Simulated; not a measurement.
# RbLuSe2: the cost of one run

Method: DFT PBE, scalar-relativistic, plane waves, PAW.

40 further runs of the same task are left out: 40 set aside as unsound or not needed.

### 1 The structure to begin with

The structure is trigonal, space group R-3m (No. 166). The conventional cell has a = 4.169 Å, b = 4.169 Å, c = 23.929 Å, α = 90.00°, β = 90.00°, γ = 120.00°. Rb (site symmetry -3m) is surrounded by 6 Se at 3.44 Å. Lu (site symmetry -3m) is surrounded by 6 Se at 2.86 Å. Around Se (site symmetry 3m) lie 3 Lu at 2.86 Å and 3 Rb at 3.44 Å.

Coordinates:

```xyz
4
Lattice="2.0844 1.2035 7.9764 -2.0844 1.2035 7.9764 0.0000 -2.4069 7.9764" Properties=species:S:1:pos:R:3 pbc="T T T"
Rb    0.0000    0.0000   11.9646
Lu    0.0000    0.0000    0.0000
Se    0.0000    0.0000    6.4406
Se    0.0000    0.0000   17.4886
```

It is the result of an earlier relaxation at this level (volume 30.01 Å³/atom; gap on the mesh: 2.02 eV).

### 2 Plan of the line

The energy is mapped over volume and the cell's shape.

- volume per atom: 9 values from 26.41 to 33.62 Å³
- c/a of the conventional cell: 9 values from 5.298 to 6.219

Nothing else is relaxed (fractional coordinates fixed). Energies count from the relaxed crystal. Points are written as (first, second).

### 3 Point (27.31 Å³, 5.405)

input.yaml

```yaml
crystal:
  lattice:
    - [2.0608172342, 1.1898133849, 7.4258114339]
    - [-2.0608172342, 1.1898133849, 7.4258114339]
    - [0.0, -2.3796267698, 7.4258114339]
  atoms:
    - { symbol: Rb, position: [0.5, 0.5, 0.5] }
    - { symbol: Lu, position: [0.0, 0.0, 0.0] }
    - { symbol: Se, position: [0.2691517632, 0.2691517632, 0.2691517632] }
    - { symbol: Se, position: [0.7308482368, 0.7308482368, 0.7308482368] }
basis:
  ecutwfc: 420
kpoints:
  mp_grid: { grid: [9, 9, 9] }
hamiltonian:
  xc: pbe
scf:
  occupations: { method: gaussian, width: 0.05 }
output:
  forces: true
  stress: true
  eigenvalues: true
```

The run is started by

```bash
$ dft run input.yaml --threads 4 --pin off --max-ram 10240MiB --backend cpu --events-out ev --progress --plain --runs-dir out
```

**Question.** How long does this run take on 4 threads of Intel Xeon Platinum 8259CL at 2.50GHz (Skylake/Cascade Lake), shared host, and how much memory does it need?

About 5.7 s, with a peak of 0.68 GiB.
